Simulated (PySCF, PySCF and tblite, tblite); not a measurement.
**C4H9BO2: conformers and averaged spectra**

Aim: find the conformers of C4H9BO2 (`CCB1OCCO1`), weigh them, and average their properties.

Programs: PySCF 2.14.0 with density-fitted response routines of our own, and tblite 0.8.0. All values are computed, except where a source is named. Atoms count from 0 throughout.

## (1) The starting structure

16 atoms, charge 0, multiplicity 1; geometry from: UFF geometry.

Bonds of the start (Å): B2–O3 1.46, B2–O6 1.46, C0–C1 1.52, C0–H7 1.11, C0–H8 1.11, C0–H9 1.12, C1–B2 1.60, C1–H10 1.11, C1–H11 1.12, C4–C5 1.53, C4–H12 1.11, C4–H13 1.10, C5–H14 1.12, C5–H15 1.11, C5–O6 1.40, O3–C4 1.39.

## (2) GFN2-xTB relaxation, conformer 1

Job settings and geometry (Å):

```
{"job": {"xc": "GFN2-xTB", "basis": "xTB", "kind": "relax"}, "charge": 0, "multiplicity": 1}
C      2.007900     0.530300    -0.162600
C      1.405100    -0.848100     0.076400
B     -0.026700    -0.798600     0.779400
O     -1.125900    -1.486300     0.108400
C     -1.903400    -0.415500    -0.309500
C     -1.514700     0.818600     0.510400
O     -0.478300     0.451800     1.381800
H      3.000400     0.434900    -0.639600
H      2.134100     1.076200     0.798300
H      1.336500     1.119100    -0.832700
H      1.324100    -1.390000    -0.885200
H      2.088300    -1.432500     0.747200
H     -1.729800    -0.230800    -1.391100
H     -2.973300    -0.653500    -0.171900
H     -2.382000     1.185200     1.108400
H     -1.169900     1.648300    -0.135200
```

The run is started by

```console
> OMP_NUM_THREADS=1 python ens_run.py task.json out
```

One launch serves the whole session.

The log of the run:

```text
step      E/eV     max force
  0    -613.58014    2.348
  1    -613.84169    1.244
  2    -613.94211    1.000
  3    -613.98874    0.688
  4    -614.05314    0.540
  5    -614.08354    0.481
  6    -614.14335    0.618
  7    -614.17884    0.655
  8    -614.23304    0.587
  9    -614.28691    0.508
 10    -614.34748    0.672
 11    -614.39903    0.701
 12    -614.44328    0.645
 13    -614.48117    0.523
 14    -614.52315    0.483
 15    -614.56786    0.512
 16    -614.60958    0.578
 17    -614.64855    0.615
 18    -614.68209    0.465
 19    -614.70362    0.368
 20    -614.71743    0.436
 21    -614.73629    0.429
 22    -614.76215    0.360
 23    -614.78601    0.369
 24    -614.80485    0.281
 25    -614.81405    0.223
 26    -614.82217    0.221
 27    -614.83132    0.325
 28    -614.84016    0.322
 29    -614.84891    0.286
 30    -614.85741    0.196
 31    -614.86509    0.209
 32    -614.87165    0.223
 33    -614.87674    0.187
 34    -614.88174    0.165
 35    -614.88805    0.187
 36    -614.89411    0.201
 37    -614.90007    0.200
 38    -614.90678    0.201
 39    -614.91425    0.212
 40    -614.92004    0.186
 41    -614.92362    0.128
 42    -614.92602    0.164
 43    -614.92837    0.109
 44    -614.93050    0.120
 45    -614.93230    0.094
 46    -614.93353    0.071
 47    -614.93451    0.055
 48    -614.93520    0.050
 49    -614.93580    0.064
 50    -614.93638    0.058
 51    -614.93694    0.053
 52    -614.93737    0.040
 53    -614.93737    0.040
 54    -614.93752    0.034
 55    -614.93789    0.039
 56    -614.93804    0.034
 57    -614.93830    0.044
 58    -614.93854    0.047
 59    -614.93888    0.045
 60    -614.93925    0.050
 61    -614.93969    0.055
 62    -614.94017    0.057
 63    -614.94070    0.058
 64    -614.94126    0.052
 65    -614.94181    0.059
 66    -614.94230    0.052
 67    -614.94273    0.047
 68    -614.94314    0.059
 69    -614.94351    0.053
 70    -614.94377    0.031
 71    -614.94391    0.022
 72    -614.94398    0.019
 73    -614.94403    0.018
 74    -614.94408    0.015
 75    -614.94411    0.015
 76    -614.94414    0.012
 77    -614.94416    0.014
 78    -614.94419    0.012
 79    -614.94422    0.015
 80    -614.94425    0.014
 81    -614.94429    0.017
 82    -614.94432    0.018
 83    -614.94436    0.016
 84    -614.94439    0.017
 85    -614.94443    0.016
 86    -614.94446    0.013
 87    -614.94449    0.013
 88    -614.94451    0.010
 89    -614.94453    0.009
 90    -614.94454    0.007
 91    -614.94455    0.008
 92    -614.94456    0.009
 93    -614.94458    0.009
 94    -614.94460    0.011
 95    -614.94461    0.010
 96    -614.94462    0.009
 97    -614.94463    0.009
 98    -614.94465    0.008
 99    -614.94466    0.007
100    -614.94467    0.006
101    -614.94467    0.007
102    -614.94468    0.009
103    -614.94469    0.009
104    -614.94469    0.009
105    -614.94470    0.007
106    -614.94471    0.009
107    -614.94472    0.009
108    -614.94473    0.008
109    -614.94473    0.007
110    -614.94474    0.007
111    -614.94475    0.007
112    -614.94475    0.007
113    -614.94476    0.005
114    -614.94476    0.004
115    -614.94476    0.004
```

Gain 1.365 eV; displacement 0.67 Å root mean square.

GFN2-xTB relaxation, conformer 2:

Job settings and geometry (Å):

```
{"job": {"xc": "GFN2-xTB", "basis": "xTB", "kind": "relax"}, "charge": 0, "multiplicity": 1}
C      2.444600     0.369000     0.011500
C      1.269900    -0.542300     0.367800
B      0.066700    -0.391800    -0.641700
O     -0.475700     0.953200    -0.874600
C     -1.711600     0.845500    -0.208200
C     -2.047000    -0.644500    -0.045900
O     -0.992500    -1.386500    -0.597900
H      2.128300     1.441500     0.066500
H      2.811900     0.140400    -1.009000
H      3.263900     0.216800     0.735600
H      1.620000    -1.603000     0.357600
H      0.915900    -0.311200     1.404100
H     -1.663300     1.357900     0.783000
H     -2.484700     1.346400    -0.834100
H     -2.989400    -0.884400    -0.572000
H     -2.164700    -0.898100     1.045900
```

The log of the run:

```text
step      E/eV     max force
  0    -613.53518    2.418
  1    -613.80265    1.341
  2    -613.93331    1.173
  3    -613.98682    0.734
  4    -614.06091    0.453
  5    -614.09038    0.522
  6    -614.15894    0.632
  7    -614.19326    0.640
  8    -614.25657    0.548
  9    -614.31523    0.604
 10    -614.38140    0.729
 11    -614.43685    0.720
 12    -614.48576    0.622
 13    -614.53252    0.459
 14    -614.59370    0.493
 15    -614.65437    0.581
 16    -614.70044    0.548
 17    -614.73923    0.457
 18    -614.76754    0.354
 19    -614.78110    0.417
 20    -614.79576    0.300
 21    -614.81151    0.313
 22    -614.83842    0.339
 23    -614.85476    0.360
 24    -614.86340    0.263
 25    -614.86843    0.171
 26    -614.87359    0.196
 27    -614.87792    0.186
 28    -614.88182    0.162
 29    -614.88482    0.153
 30    -614.88793    0.170
 31    -614.89100    0.158
 32    -614.89319    0.114
 33    -614.89454    0.073
 34    -614.89572    0.079
 35    -614.89711    0.097
 36    -614.89894    0.119
 37    -614.90142    0.132
 38    -614.90486    0.147
 39    -614.90946    0.164
 40    -614.91452    0.161
 41    -614.91863    0.149
 42    -614.92169    0.126
 43    -614.92464    0.131
 44    -614.92790    0.165
 45    -614.93086    0.130
 46    -614.93293    0.140
 47    -614.93478    0.100
 48    -614.93603    0.078
 49    -614.93698    0.074
 50    -614.93791    0.070
 51    -614.93849    0.058
 52    -614.93886    0.052
 53    -614.93922    0.043
 54    -614.93956    0.048
 55    -614.93989    0.053
 56    -614.94022    0.051
 57    -614.94057    0.046
 58    -614.94094    0.052
 59    -614.94133    0.056
 60    -614.94185    0.056
 61    -614.94255    0.063
 62    -614.94343    0.075
 63    -614.94423    0.072
 64    -614.94494    0.057
 65    -614.94547    0.057
 66    -614.94609    0.059
 67    -614.94653    0.047
 68    -614.94680    0.031
 69    -614.94680    0.031
 70    -614.94689    0.029
 71    -614.94707    0.016
 72    -614.94709    0.014
 73    -614.94716    0.012
 74    -614.94717    0.010
 75    -614.94719    0.007
 76    -614.94719    0.005
 77    -614.94720    0.005
 78    -614.94720    0.005
 79    -614.94720    0.004
```

Hardware: 1 thread of Arm Neoverse N1, shared host.

Relaxing gained 1.412 eV and moved the atoms by 0.59 Å on average (rms).

## (3) GFN2-xTB relaxation, conformer 3

Job settings and geometry (Å):

```
{"job": {"xc": "GFN2-xTB", "basis": "xTB", "kind": "relax"}, "charge": 0, "multiplicity": 1}
C      2.599200     0.221200    -0.225400
C      1.124300     0.471000    -0.592200
B      0.169400    -0.320500     0.421200
O     -0.628600     0.477100     1.342000
C     -1.912000     0.300900     0.823700
C     -1.890300    -0.920100    -0.118700
O     -0.587000    -1.441600    -0.113700
H      2.810800     0.589000     0.809300
H      3.246100     0.775300    -0.932200
H      2.830600    -0.859100    -0.290900
H      0.908600     1.552600    -0.530500
H      0.937900     0.118900    -1.619900
H     -2.639000     0.142300     1.654700
H     -2.205400     1.217700     0.255400
H     -2.174100    -0.622200    -1.150700
H     -2.598100    -1.693600     0.256500
```

The log of the run:

```text
step      E/eV     max force
  0    -613.50201    2.212
  1    -613.74603    1.353
  2    -613.87247    1.062
  3    -613.91438    0.623
  4    -613.97621    0.507
  5    -614.00773    0.643
  6    -614.09270    0.725
  7    -614.14465    0.796
  8    -614.21957    0.747
  9    -614.29490    0.631
 10    -614.37607    0.765
 11    -614.44058    0.692
 12    -614.48710    0.508
 13    -614.51703    0.376
 14    -614.54467    0.367
 15    -614.56835    0.367
 16    -614.58831    0.323
 17    -614.60798    0.372
 18    -614.62454    0.294
 19    -614.63660    0.261
 20    -614.64796    0.267
 21    -614.66560    0.433
 22    -614.69528    0.612
 23    -614.72951    0.487
 24    -614.75654    0.416
 25    -614.77646    0.441
 26    -614.79781    0.426
 27    -614.81618    0.453
 28    -614.84328    0.455
 29    -614.86379    0.373
 30    -614.88511    0.474
 31    -614.90289    0.506
 32    -614.91944    0.330
 33    -614.92584    0.188
 34    -614.92977    0.159
 35    -614.93302    0.169
 36    -614.93522    0.106
 37    -614.93626    0.088
 38    -614.93723    0.091
 39    -614.93825    0.102
 40    -614.93903    0.068
 41    -614.93934    0.024
 42    -614.93934    0.024
 43    -614.93940    0.022
 44    -614.93954    0.018
 45    -614.93958    0.018
 46    -614.93962    0.012
 47    -614.93964    0.011
 48    -614.93967    0.010
 49    -614.93969    0.012
 50    -614.93971    0.009
 51    -614.93972    0.006
 52    -614.93973    0.006
 53    -614.93973    0.006
 54    -614.93974    0.007
 55    -614.93974    0.009
 56    -614.93975    0.009
 57    -614.93975    0.008
 58    -614.93976    0.005
 59    -614.93976    0.004
```

Gain 1.438 eV; displacement 0.65 Å root mean square.

## (4) Shieldings, conformer 1: KT2/pcSseg-1 in acetonitrile

Job settings and geometry (Å):

```
{"job": {"xc": "KT2", "basis": "pcSseg-1", "solvent": "acetonitrile", "kind": "nmr", "pop": true}, "charge": 0, "multiplicity": 1}
C      2.481954     0.373766    -0.150382
C      1.521614    -0.793747     0.096133
B     -0.003002    -0.354099     0.112450
O     -0.997440    -1.022040    -0.545111
C     -2.228950    -0.371774    -0.308774
C     -1.872173     0.827371     0.602413
O     -0.476853     0.731762     0.793547
H      3.515788     0.039378    -0.095102
H      2.324081     1.150214     0.592905
H      2.311598     0.804172    -1.134061
H      1.682123    -1.562369    -0.660223
H      1.770115    -1.245144     1.059175
H     -2.653533    -0.056691    -1.266745
H     -2.913831    -1.074932     0.174838
H     -2.367724     0.773168     1.576567
H     -2.101365     1.789908     0.134798
```

The log of the run:

```text
coarse grid: 13184 points
cycle   1  E = -338.3641885753  dE =  8.171e-01  |g| = 9.716e-01  |ddm| = 3.436e+00
cycle   2  E = -337.9873277254  dE =  3.769e-01  |g| = 1.681e+00  |ddm| = 2.042e+00
cycle   3  E = -338.5430852981  dE = -5.558e-01  |g| = 1.561e-01  |ddm| = 1.462e+00
cycle   4  E = -338.5477231451  dE = -4.638e-03  |g| = 6.257e-02  |ddm| = 1.489e-01
cycle   5  E = -338.5486767947  dE = -9.536e-04  |g| = 1.091e-02  |ddm| = 5.346e-02
cycle   6  E = -338.5487026416  dE = -2.585e-05  |g| = 3.735e-03  |ddm| = 1.085e-02
cycle   7  E = -338.5487056690  dE = -3.027e-06  |g| = 1.217e-03  |ddm| = 3.387e-03
final grid: 126808 points
cycle   8  E = -338.6243429763  dE = -2.547e-04  |g| = 1.283e-02  |ddm| = 4.521e-02
cycle   9  E = -338.6243068718  dE =  3.610e-05  |g| = 1.801e-02  |ddm| = 2.416e-02
cycle  10  E = -338.6243789990  dE = -7.213e-05  |g| = 2.666e-03  |ddm| = 1.437e-02
cycle  11  E = -338.6243802950  dE = -1.296e-06  |g| = 6.602e-04  |ddm| = 1.907e-03
cycle  12  E = -338.6243803723  dE = -7.730e-08  |g| = 2.565e-04  |ddm| = 5.451e-04
cycle  13  E = -338.6243803848  dE = -1.246e-08  |g| = 8.299e-05  |ddm| = 2.022e-04
cycle  14  E = -338.6243803859  dE = -1.175e-09  |g| = 2.187e-05  |ddm| = 7.043e-05
cycle  15  E = -338.6243803860  dE = -1.045e-10  |g| = 2.528e-06  |ddm| = 1.890e-05
converged SCF energy = -338.6243803860

GIAO shielding tensors (ppm)
atom      isotropic    diamagn.    paramagn.     s11        s22        s33       span
  0 C      174.788     247.924     -73.136    165.883    171.982    186.499     20.616
  1 C      178.889     253.577     -74.687    172.247    176.467    187.954     15.707
  2 B       69.600     198.964    -129.364     50.483     76.365     81.952     31.469
  3 O      199.674     397.596    -197.922     73.291    247.064    278.667    205.376
  4 C      115.472     248.974    -133.502     79.278    102.430    164.707     85.428
  5 C      115.054     247.920    -132.866     78.462    101.863    164.836     86.374
  6 O      204.628     398.486    -193.858     72.374    259.176    282.335    209.961
  7 H       30.443      27.839       2.604     25.685     27.972     37.672     11.987
  8 H       30.553      31.173      -0.619     25.840     29.900     35.920     10.079
  9 H       30.737      30.929      -0.192     26.574     28.929     36.709     10.135
 10 H       30.645      32.000      -1.355     25.856     29.889     36.191     10.335
 11 H       30.721      31.347      -0.626     26.462     28.832     36.870     10.408
 12 H       26.953      29.074      -2.121     23.179     25.272     32.407      9.228
 13 H       26.976      28.444      -1.467     23.086     25.284     32.560      9.474
 14 H       26.943      28.559      -1.615     22.992     25.309     32.529      9.538
 15 H       26.928      29.255      -2.327     23.046     25.326     32.412      9.366
```

Wall time 37 s (1 thread of Arm Neoverse N1, shared host); peak memory 0.83 GiB.

Key values: HOMO -6.46 eV, LUMO 0.11 eV; dipole 2.24 D.

Orbitals, density, ELF and potential are computed afterwards from the orbital file.

Frontier orbitals at KT2/pcSseg-1, with the share of their density that lies nearest to each atom:

```csv
orbital,energy (eV),lies on
HOMO,-6.46,"O3, O6 about 31 % each; 4 H atoms about 7 % each"
LUMO,0.11,"B2 37 %; O3, O6 about 10 % each; H9, H11 about 9 % each"
```

ELF in a plane through or near 8 of the atoms.

Ten even steps from '0' (0.00) to '9' (1.00):
```
0000000000000000000000000000
0000000000000000000000000000
0000000000000000000000000000
0000000011000000000000000000
0000000589500020002200000000
0000002999900464026510000000
0000002899900687347630000000
0000354799700576722530000000
0002999657401476713420000000
0004999838655276268720000000
0003999679479112147642000000
0000574144649237553798500000
0000000058767377765999800000
0000000289972168842899800000
0000000399980058830488400000
0000000179960035520021000000
0000000013410001100000000000
0000000000000000000000000000
0000000000000000000000000000
0000000000000000000000000000
```
The map spans 12.2 Å across and 8.4 Å up, centred on the molecule. Atoms in the plane (x, y in Å): C1 (-1.6, -0.6), B2 (0.0, -0.3), C5 (1.9, 0.8), O6 (0.5, 0.9), H7 (-3.5, 0.2), H8 (-2.2, 1.4), H10 (-1.8, -1.6), H13 (2.9, -1.1).

On the surface of density 0.002 e/bohr³ the electrostatic potential runs from -1.45 V near O3 to 1.26 V near H13.

## (5) Single-point energy, conformer 1: PBE0/def2-SVP in acetonitrile

The job, as its differences from that of step 4:

```diff
@@ -1,2 +1,2 @@
-{"job": {"xc": "KT2", "basis": "pcSseg-1", "solvent": "acetonitrile", "kind": "nmr", "pop": true}, "charge": 0, "multiplicity": 1}
+{"job": {"xc": "PBE0", "basis": "def2-SVP", "solvent": "acetonitrile", "kind": "sp"}, "charge": 0, "multiplicity": 1}
 C      2.481954     0.373766    -0.150382
```

The log of the run:

```text
coarse grid: 13184 points
cycle   1  E = -332.4467667266  dE =  8.860e-01  |g| = 7.422e-01  |ddm| = 4.042e+00
cycle   2  E = -332.3650943865  dE =  8.167e-02  |g| = 1.004e+00  |ddm| = 1.419e+00
cycle   3  E = -332.5538602504  dE = -1.888e-01  |g| = 7.017e-02  |ddm| = 8.352e-01
cycle   4  E = -332.5547719300  dE = -9.117e-04  |g| = 2.847e-02  |ddm| = 7.698e-02
cycle   5  E = -332.5549730247  dE = -2.011e-04  |g| = 4.774e-03  |ddm| = 2.839e-02
cycle   6  E = -332.5549783088  dE = -5.284e-06  |g| = 1.058e-03  |ddm| = 5.007e-03
final grid: 126808 points
cycle   7  E = -332.6152857797  dE = -3.038e-05  |g| = 1.122e-02  |ddm| = 2.683e-02
cycle   8  E = -332.6152646600  dE =  2.112e-05  |g| = 1.546e-02  |ddm| = 1.976e-02
cycle   9  E = -332.6153126734  dE = -4.801e-05  |g| = 1.022e-03  |ddm| = 1.126e-02
cycle  10  E = -332.6153129055  dE = -2.321e-07  |g| = 1.306e-04  |ddm| = 9.878e-04
cycle  11  E = -332.6153129086  dE = -3.152e-09  |g| = 5.658e-05  |ddm| = 1.450e-04
cycle  12  E = -332.6153129092  dE = -5.383e-10  |g| = 2.518e-05  |ddm| = 6.198e-05
converged SCF energy = -332.6153129092
```

It took 11 s on 1 thread of Arm Neoverse N1, shared host; peak memory 0.72 GiB.

This run: HOMO -7.77 eV, LUMO 1.35 eV; dipole 2.28 D.

## (6) Shieldings, conformer 2: KT2/pcSseg-1 in acetonitrile

Job settings and geometry (Å):

```
{"job": {"xc": "KT2", "basis": "pcSseg-1", "solvent": "acetonitrile", "kind": "nmr", "pop": false}, "charge": 0, "multiplicity": 1}
C      2.498950     0.384821    -0.113504
C      1.518696    -0.652776     0.436749
B     -0.004514    -0.307858     0.159074
O     -0.475848     0.950151    -0.087537
C     -1.875238     0.896782    -0.263916
C     -2.238185    -0.597340    -0.088828
O     -1.005612    -1.239782     0.162596
H      2.260917     1.369590     0.278330
H      2.434902     0.429637    -1.197498
H      3.521058     0.133989     0.162675
H      1.758190    -1.635043     0.026963
H      1.664142    -0.733654     1.516733
H     -2.351927     1.533052     0.488049
H     -2.121738     1.272280    -1.261804
H     -2.684978    -1.027320    -0.990275
H     -2.906413    -0.767587     0.760783
```

The log of the run:

```text
coarse grid: 13184 points
cycle   1  E = -338.3637918743  dE =  8.187e-01  |g| = 9.723e-01  |ddm| = 3.437e+00
cycle   2  E = -337.9859599763  dE =  3.778e-01  |g| = 1.682e+00  |ddm| = 2.040e+00
cycle   3  E = -338.5430364779  dE = -5.571e-01  |g| = 1.562e-01  |ddm| = 1.460e+00
cycle   4  E = -338.5476848255  dE = -4.648e-03  |g| = 6.229e-02  |ddm| = 1.482e-01
cycle   5  E = -338.5486254186  dE = -9.406e-04  |g| = 1.115e-02  |ddm| = 5.315e-02
cycle   6  E = -338.5486500837  dE = -2.467e-05  |g| = 4.747e-03  |ddm| = 1.095e-02
cycle   7  E = -338.5486544321  dE = -4.348e-06  |g| = 1.550e-03  |ddm| = 3.859e-03
final grid: 126808 points
cycle   8  E = -338.6247844016  dE = -2.566e-04  |g| = 1.286e-02  |ddm| = 4.555e-02
cycle   9  E = -338.6247483451  dE =  3.606e-05  |g| = 1.813e-02  |ddm| = 2.442e-02
cycle  10  E = -338.6248202660  dE = -7.192e-05  |g| = 2.729e-03  |ddm| = 1.446e-02
cycle  11  E = -338.6248216347  dE = -1.369e-06  |g| = 6.291e-04  |ddm| = 1.920e-03
cycle  12  E = -338.6248217044  dE = -6.975e-08  |g| = 2.692e-04  |ddm| = 5.458e-04
cycle  13  E = -338.6248217181  dE = -1.368e-08  |g| = 8.244e-05  |ddm| = 2.078e-04
cycle  14  E = -338.6248217193  dE = -1.164e-09  |g| = 2.122e-05  |ddm| = 7.016e-05
cycle  15  E = -338.6248217194  dE = -1.002e-10  |g| = 2.367e-06  |ddm| = 1.839e-05
converged SCF energy = -338.6248217194

GIAO shielding tensors (ppm)
atom      isotropic    diamagn.    paramagn.     s11        s22        s33       span
  0 C      175.459     247.935     -72.476    167.354    172.447    186.576     19.222
  1 C      178.926     253.826     -74.900    172.124    176.544    188.109     15.985
  2 B       69.481     198.900    -129.419     50.634     75.728     82.081     31.447
  3 O      202.564     398.317    -195.753     72.673    259.350    275.668    202.995
  4 C      115.174     247.823    -132.649     78.896    101.689    164.937     86.041
  5 C      115.185     249.099    -133.914     78.498    102.420    164.636     86.138
  6 O      202.417     397.732    -195.316     73.052    250.439    283.759    210.707
  7 H       30.543      31.229      -0.686     25.944     29.760     35.924      9.979
  8 H       30.723      30.859      -0.136     26.686     28.839     36.644      9.959
  9 H       30.507      27.790       2.717     25.580     28.187     37.755     12.175
 10 H       30.611      31.798      -1.187     25.605     29.987     36.241     10.636
 11 H       30.695      31.492      -0.797     25.965     29.320     36.799     10.834
 12 H       26.938      28.804      -1.866     22.995     25.309     32.510      9.515
 13 H       26.924      29.088      -2.164     23.005     25.329     32.438      9.433
 14 H       26.939      28.824      -1.885     23.110     25.279     32.429      9.319
 15 H       26.970      28.604      -1.634     23.081     25.284     32.544      9.463
```

It took 24 s on 1 thread of Arm Neoverse N1, shared host; peak memory 0.86 GiB.

In short: HOMO -6.45 eV, LUMO 0.23 eV; dipole 2.24 D.

## (7) Single-point energy, conformer 2: PBE0/def2-SVP in acetonitrile

The job, as its differences from that of step 6:

```diff
@@ -1,2 +1,2 @@
-{"job": {"xc": "KT2", "basis": "pcSseg-1", "solvent": "acetonitrile", "kind": "nmr", "pop": false}, "charge": 0, "multiplicity": 1}
+{"job": {"xc": "PBE0", "basis": "def2-SVP", "solvent": "acetonitrile", "kind": "sp"}, "charge": 0, "multiplicity": 1}
 C      2.498950     0.384821    -0.113504
```

The log of the run:

```text
coarse grid: 13184 points
cycle   1  E = -332.4461907381  dE =  8.883e-01  |g| = 7.435e-01  |ddm| = 4.044e+00
cycle   2  E = -332.3642218252  dE =  8.197e-02  |g| = 1.005e+00  |ddm| = 1.423e+00
cycle   3  E = -332.5537125879  dE = -1.895e-01  |g| = 7.030e-02  |ddm| = 8.355e-01
cycle   4  E = -332.5546288263  dE = -9.162e-04  |g| = 2.836e-02  |ddm| = 7.683e-02
cycle   5  E = -332.5548281417  dE = -1.993e-04  |g| = 4.755e-03  |ddm| = 2.838e-02
cycle   6  E = -332.5548333333  dE = -5.192e-06  |g| = 1.073e-03  |ddm| = 4.993e-03
final grid: 126808 points
cycle   7  E = -332.6156263532  dE = -3.197e-05  |g| = 1.136e-02  |ddm| = 2.908e-02
cycle   8  E = -332.6156049669  dE =  2.139e-05  |g| = 1.562e-02  |ddm| = 1.970e-02
cycle   9  E = -332.6156536998  dE = -4.873e-05  |g| = 1.033e-03  |ddm| = 1.132e-02
cycle  10  E = -332.6156539382  dE = -2.384e-07  |g| = 1.359e-04  |ddm| = 1.006e-03
cycle  11  E = -332.6156539417  dE = -3.512e-09  |g| = 5.476e-05  |ddm| = 1.486e-04
cycle  12  E = -332.6156539422  dE = -4.983e-10  |g| = 2.626e-05  |ddm| = 6.256e-05
converged SCF energy = -332.6156539422
```

It took 11 s on 1 thread of Arm Neoverse N1, shared host; peak memory 0.72 GiB.

In short: HOMO -7.76 eV, LUMO 1.44 eV; dipole 2.28 D.

(Part 1 of 3 ends here.)
